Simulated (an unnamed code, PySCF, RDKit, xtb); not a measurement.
# ZrH2I2O2: which of the isomers drawn lies lowest?, part 2 of 2

Which of a sample of isomers of ZrH2I2O2 is the most stable in the gas at 298.15 K, and what are its properties? The sample is small against all isomers, and the most stable one of this formula need not be in it. One structure proposed beforehand is put among the starts (marked given), to see whether the search confirms or beats it.

xtb, the unnamed code and PySCF; isolated molecules. The steps go on from the part before.

## Step 12: Putting it together

Energies in kcal/mol from c111c; G adds the thermal terms to the CCSD(T)/def2-SVP + MP2/def2-TZVPP - MP2/def2-SVP energy. The columns left of the relaxed level are at the tight-binding geometries.

| label | SMILES | spin | r2SCAN-D4/def2-SVP | PBE0-D4/def2-SVP | HF/def2-SVP | MP2/def2-SVP | CCSD(T)/def2-SVP + MP2/def2-TZVPP - MP2/def2-SVP | G | share at equilibrium | T1 |
| --- | --- | --- | --- | --- | --- | --- | --- | --- | --- | --- |
| c111c | [OH][Zr]([OH])([I])[I] | singlet | 0.0 | 0.0 | 0.0 | 0.0 | 0.0 | 0.0 | 100.0 % | 0.015 |
| c111ct | [OH][Zr]([OH])([I])[I] ‡ | triplet | 85.7 | 64.4 | 57.6 | 74.9 | 69.5 | 68.9 | < 0.1 % | 0.017 |
| c990 | [O][ZrH]([OH])([I])[I] ‡ | triplet | 119.3 | 116.7 | 122.8 | 141.4 | 123.3 | 120.4 | < 0.1 % | 0.034 |

‡ marks the bonded skeleton alone, with all bonds drawn single: no Lewis structure was assigned that passes a check against the bond lengths.

Lowest found: c111c, `[OH][Zr]([OH])([I])[I]`, a singlet. Bond lengths: I1–Zr5 2.732 Å, I2–Zr5 2.732 Å, O3–Zr5 1.887 Å, O4–Zr5 1.887 Å, O3–H6 0.958 Å, O4–H7 0.958 Å. Angles: I1–Zr5–I2 110.7°, I1–Zr5–O3 108.8°, I1–Zr5–O4 108.8°, I2–Zr5–O3 108.8°, I2–Zr5–O4 108.9°, O3–Zr5–O4 110.8°, Zr5–O3–H6 174.0°, Zr5–O4–H7 173.6°.

```xyz
7

I     2.5007   -0.8387    1.7451
I    -1.7540    0.1230    2.8338
O     0.6023    2.3094    0.8280
O     1.3245    2.0894    3.8423
Zr    0.7224    1.1554    2.3166
H     0.5733    2.9682    0.1337
H     1.6348    2.6502    4.5537
```

## Step 13: Density, orbitals and dipole (PBE0/def2-TZVPD)

input.yaml reads:

```yaml
crystal:
  periodic: [false, false, false]
  atoms:
    - {symbol: I, position_ang: [2.500700, -0.838745, 1.745067]}
    - {symbol: I, position_ang: [-1.753952, 0.122960, 2.833816]}
    - {symbol: O, position_ang: [0.602302, 2.309389, 0.828040]}
    - {symbol: O, position_ang: [1.324533, 2.089376, 3.842262]}
    - {symbol: Zr, position_ang: [0.722398, 1.155417, 2.316632]}
    - {symbol: H, position_ang: [0.573319, 2.968197, 0.133723]}
    - {symbol: H, position_ang: [1.634754, 2.650218, 4.553728]}
basis:
  gaussian:
    orbitals: def2-TZVPD
hamiltonian:
  xc: pbe0
output: {forces: true, orbitals: {seedname: orbitals}}
```

Started as:

```bash
dft run input.yaml --threads 2 --pin off --max-ram 5220MiB --events-out events.jsonl --progress --plain --runs-dir runs
```

Standard output (excerpt; [...] marks lines left out):

```text
Warning: RAYON_NUM_THREADS=2 ignored (pool sized by the plan → 2); use --threads N
Functional definition: PBE0
  name "PBE0"
[...]
1787 factors; their error is unknown
[...]
mean field -21614.85804046 eV, -794.3313819099 hartree, gradient 7.0e-5 eV, S^2 0.000000; 0 other end points of the search recorded, 0 dependent functions left out
[...]
reference -21614.85808728 eV, -794.3313836307 hartree; 40, 40 occupied and 216, 216 virtual orbitals, 1787 factors
Total energy: -21614.85808728 eV, -794.3313836307 hartree
Atom 0 at     2.500700    -0.838745     1.745067 Å, force     0.010517    -0.011464    -0.003434 eV/Å
Atom 1 at    -1.753952     0.122960     2.833816 Å, force    -0.014628    -0.005660     0.003423 eV/Å
Atom 2 at     0.602302     2.309389     0.828040 Å, force    -0.012552     0.146760    -0.178141 eV/Å
Atom 3 at     1.324533     2.089376     3.842262 Å, force     0.074089     0.121734     0.182161 eV/Å
Atom 4 at     0.722398     1.155417     2.316632 Å, force    -0.005401    -0.026199    -0.000961 eV/Å
Atom 5 at     0.573319     2.968197     0.133723 Å, force     0.010187    -0.122894     0.147899 eV/Å
Atom 6 at     1.634754     2.650218     4.553728 Å, force    -0.062212    -0.102276    -0.150947 eV/Å
Dipole moment:     0.178098     0.772800     0.012246 e Å
```

It took 17 s on 2 threads of Arm Neoverse V1, shared host; peak memory 0.94 GiB.

## Step 14: Electronic excitations (TD-CAM-B3LYP/def2-SVPD)

An in-house driver calls PySCF's response routines at TD-CAM-B3LYP/def2-SVPD; it has no typed input.

Standard output:

```text
coarse grid: 39568 points
cycle   1  E = -790.7822211402  dE = -6.672e+01  |g| = 4.289e+00  |ddm| = 1.536e+01
cycle   2  E = -781.4619754423  dE =  9.320e+00  |g| = 5.082e+00  |ddm| = 4.899e+01
cycle   3  E = -789.7941623157  dE = -8.332e+00  |g| = 4.273e+00  |ddm| = 4.754e+01
cycle   4  E = -793.8617331538  dE = -4.068e+00  |g| = 8.656e-01  |ddm| = 5.200e+00
cycle   5  E = -794.0993342118  dE = -2.376e-01  |g| = 6.067e-01  |ddm| = 3.357e+00
cycle   6  E = -794.1875739006  dE = -8.824e-02  |g| = 1.948e-01  |ddm| = 1.127e+00
cycle   7  E = -794.1990985818  dE = -1.152e-02  |g| = 4.372e-02  |ddm| = 4.240e-01
cycle   8  E = -794.1996792537  dE = -5.807e-04  |g| = 1.203e-02  |ddm| = 1.083e-01
cycle   9  E = -794.1997264107  dE = -4.716e-05  |g| = 2.737e-03  |ddm| = 3.632e-02
cycle  10  E = -794.1997302973  dE = -3.887e-06  |g| = 7.325e-04  |ddm| = 7.713e-03
final grid: 75656 points
cycle  11  E = -794.1995998718  dE = -1.282e-07  |g| = 8.301e-04  |ddm| = 4.685e-03
cycle  12  E = -794.1995996751  dE =  1.967e-07  |g| = 1.232e-03  |ddm| = 3.099e-03
cycle  13  E = -794.1996000882  dE = -4.132e-07  |g| = 1.025e-04  |ddm| = 1.886e-03
cycle  14  E = -794.1996000909  dE = -2.615e-09  |g| = 4.565e-05  |ddm| = 1.720e-04
cycle  15  E = -794.1996000917  dE = -8.095e-10  |g| = 1.308e-05  |ddm| = 8.087e-05
converged SCF energy = -794.1996000917

Static polarisability (au): isotropic 121.930, principal 101.687 115.566 148.539

Singlet excitations
state   eV       nm        f      main configurations
  1   4.6156    268.6   0.00000   H-1->L 0.98
  2   4.7321    262.0   0.08337   H->L 0.88
  3   4.7491    261.1   0.00001   H-2->L 0.97
  4   5.1664    240.0   0.00112   H->L+1 0.95
  5   5.1712    239.8   0.00070   H-3->L 0.65, H-1->L+1 0.26
  6   5.3841    230.3   0.00014   H-4->L 0.89
  7   5.4156    228.9   0.00010   H->L+2 0.81, H-3->L 0.10
  8   5.5306    224.2   0.00000   H-3->L+1 0.56, H->L+4 0.39

Triplet excitations (Tamm-Dancoff, eV): 4.2391 4.5031 4.6219
```

The roots found:

| excited state | energy (eV) | strength |
| --- | --- | --- |
| 1 | 4.616 | 0.0000 |
| 2 | 4.732 | 0.0834 |
| 3 | 4.749 | 0.0000 |
| 4 | 5.166 | 0.0011 |
| 5 | 5.171 | 0.0007 |
| 6 | 5.384 | 0.0001 |
| 7 | 5.416 | 0.0001 |
| 8 | 5.531 | 0.0000 |

## Step 15: The cation at the same geometry (PBE0/def2-TZVPD)

Edit input.yaml of step 13 so:

```diff
@@ -11,6 +11,5 @@
 basis:
-  gaussian:
-    orbitals: def2-TZVPD
-hamiltonian:
-  xc: pbe0
-output: {forces: true, orbitals: {seedname: orbitals}}
+  gaussian: {orbitals: def2-TZVPD}
+total_charge: 1
+magnetization: {spin_polarized: true, initial_magnetization: 1}
+hamiltonian: {xc: pbe0}
```

Started as:

```bash
dft run input.yaml --threads 2 --pin off --max-ram 5220MiB --events-out events.jsonl --progress --plain --runs-dir runs
```

Standard output:

```text
Warning: RAYON_NUM_THREADS=2 ignored (pool sized by the plan → 2); use --threads N
[... 2 set-up lines as earlier in the session ...]
  parameter a = 0.25
  parameter kappa = 0.804
  parameter beta = 0.06672455060314922
  exchange = (1 - a)*pbe_x(kappa = kappa, mu = beta*pi^2/3) + a*exact_x
  correlation = pbe_c(beta = beta)
1787 factors; their error is unknown
mean field evaluation 1: about -21583.5396 eV, gradient 8.0e1 eV
mean field evaluation 2: about -21406.8065 eV, gradient 1.9e2 eV
mean field evaluation 4: about -21601.1162 eV, gradient 2.9e1 eV
mean field evaluation 8: about -21605.1857 eV, gradient 1.9e-1 eV
mean field evaluation 16: about -21605.6853 eV, gradient 1.0e-2 eV
mean field evaluation 32: about -21605.6853 eV, gradient 5.9e-5 eV
mean field evaluation 64: about -21605.5176 eV, gradient 2.6e-1 eV
mean field -21605.68526538 eV, -793.9942886432 hartree, gradient 9.1e-6 eV, S^2 0.765961; 8 other end points of the search recorded, 0 dependent functions left out
reference -21605.68530903 eV, -793.9942902474 hartree; 40, 39 occupied and 216, 217 virtual orbitals, 1787 factors
Total energy: -21605.68530903 eV, -793.9942902474 hartree
```

Wall time 2 min (2 threads of Arm Neoverse V1, shared host); peak memory 1.7 GiB.

Difference from the parent: 9.17 eV.

## Step 16: The anion at the same geometry (PBE0/def2-TZVPD)

Edit input.yaml of step 15 so:

```diff
@@ -12,4 +12,5 @@
   gaussian: {orbitals: def2-TZVPD}
-total_charge: 1
+total_charge: -1
 magnetization: {spin_polarized: true, initial_magnetization: 1}
-hamiltonian: {xc: pbe0}
+hamiltonian: {xc: {name: PBE0}}
+scf: {lower_state_search: "off"}
```

Started as:

```bash
dft run input.yaml --threads 2 --pin off --max-ram 5220MiB --events-out events.jsonl --progress --plain --runs-dir runs
```

Standard output (excerpt; [...] marks lines left out):

```text
Warning: RAYON_NUM_THREADS=2 ignored (pool sized by the plan → 2); use --threads N
[... 2 set-up lines as earlier in the session ...]
[...]
1787 factors; their error is unknown
[...]
mean field -21615.30482684 eV, -794.3478010065 hartree, gradient 5.9e-6 eV, S^2 0.753523; 0 other end points of the search recorded, 0 dependent functions left out
reference -21615.30488824 eV, -794.3478032631 hartree; 41, 40 occupied and 215, 216 virtual orbitals, 1787 factors
Total energy: -21615.30488824 eV, -794.3478032631 hartree
Checks for a lower state left out: stability, starts, cluster_reference, orbital_swaps, neighbouring_geometries, increment
```

Wall time 21 s (2 threads of Arm Neoverse V1, shared host); peak memory 1 GiB.

Parent less the species with the added electron: 0.45 eV.

## Step 17: The triplet at the same geometry (PBE0/def2-TZVPD)

Edit input.yaml of step 16 so:

```diff
@@ -11,6 +11,8 @@
 basis:
-  gaussian: {orbitals: def2-TZVPD}
-total_charge: -1
-magnetization: {spin_polarized: true, initial_magnetization: 1}
-hamiltonian: {xc: {name: PBE0}}
-scf: {lower_state_search: "off"}
+  gaussian:
+    orbitals: def2-TZVPD
+magnetization:
+  spin_polarized: true
+  initial_magnetization: 2
+hamiltonian:
+  xc: pbe0
```

Started as:

```bash
dft run input.yaml --threads 2 --pin off --max-ram 5220MiB --events-out events.jsonl --progress --plain --runs-dir runs
```

Standard output (excerpt; [...] marks lines left out):

```text
Warning: RAYON_NUM_THREADS=2 ignored (pool sized by the plan → 2); use --threads N
[... 7 set-up lines as earlier in the session ...]
1787 factors; their error is unknown
mean field evaluation 1: about -21597.2917 eV, gradient 6.1e1 eV
mean field evaluation 2: about -21522.0834 eV, gradient 1.4e2 eV
mean field evaluation 4: about -21609.7814 eV, gradient 1.1e1 eV
mean field evaluation 8: about -21610.3096 eV, gradient 1.6e-1 eV
mean field evaluation 16: about -21610.8088 eV, gradient 3.8e-3 eV
mean field evaluation 32: about -21610.8088 eV, gradient 5.4e-5 eV
mean field evaluation 64: about -21610.4509 eV, gradient 2.4e-1 eV
mean field -21610.80879908 eV, -794.1825750339 hartree, gradient 1.3e-5 eV, S^2 2.006002; 8 other end points of the search recorded, 0 dependent functions left out
reference -21610.80885865 eV, -794.1825772229 hartree; 41, 39 occupied and 215, 217 virtual orbitals, 1787 factors
Total energy: -21610.80885865 eV, -794.1825772229 hartree
```

It took 2 min on 2 threads of Arm Neoverse V1, shared host; peak memory 1.7 GiB.

It lies 4.05 eV above the singlet.

## Step 18: What came out

This closing draws on all 2 parts.

```
                                           quantity                                                                   value
                             lowest structure found                                         [OH][Zr]([OH])([I])[I], singlet
                                      next finalist            [OH][Zr]([OH])([I])[I] ‡, triplet, 68.9 kcal/mol higher in G
          share at equilibrium, among the finalists                                                                 100.0 %
                                             funnel  10 starts, 6 minima at GFN2-xTB, 6 screening runs, 3 relaxed, 3 ranked
                    dipole moment (PBE0/def2-TZVPD)                                                                  3.81 D
                      HOMO energy (PBE0/def2-TZVPD)                                                                -7.46 eV
                      LUMO energy (PBE0/def2-TZVPD)                                                                -1.92 eV
                    HOMO–LUMO gap (PBE0/def2-TZVPD)                                                                 5.54 eV
         lowest excitation (TD-CAM-B3LYP/def2-SVPD)                                                     4.62 eV (f = 0.000)
lowest triplet excitation, same level, Tamm-Dancoff                                                                 4.24 eV
                         vertical ionisation energy                                                                 9.17 eV
                         vertical electron affinity                                                                 0.45 eV
                      vertical triplet less singlet                                                                +4.05 eV
```

In words: `[OH][Zr]([OH])([I])[I]` comes out lowest. The margin of 68.9 kcal/mol over the next finalist is beyond the usual error of the last level; it says nothing of structures that weren't ranked. r2SCAN-D4/def2-SVP, PBE0-D4/def2-SVP, HF/def2-SVP and MP2/def2-SVP already put its bonding pattern lowest among the structures in one piece. Spin-orbit coupling, which matters for elements this heavy, is left out. The structure proposed beforehand is the winner. Lowest found is not proven lowest: the search is finite, and each finalist counts with one conformer. Only 1 drawn pattern was tried, so whole families of isomers are missing, and the result ranks this sample alone. The lowest isomer need not be the one that is made and kept in a bottle, which depends on barriers.

‡ marks the bonded skeleton alone, with all bonds drawn single: no Lewis structure was assigned that passes a check against the bond lengths.
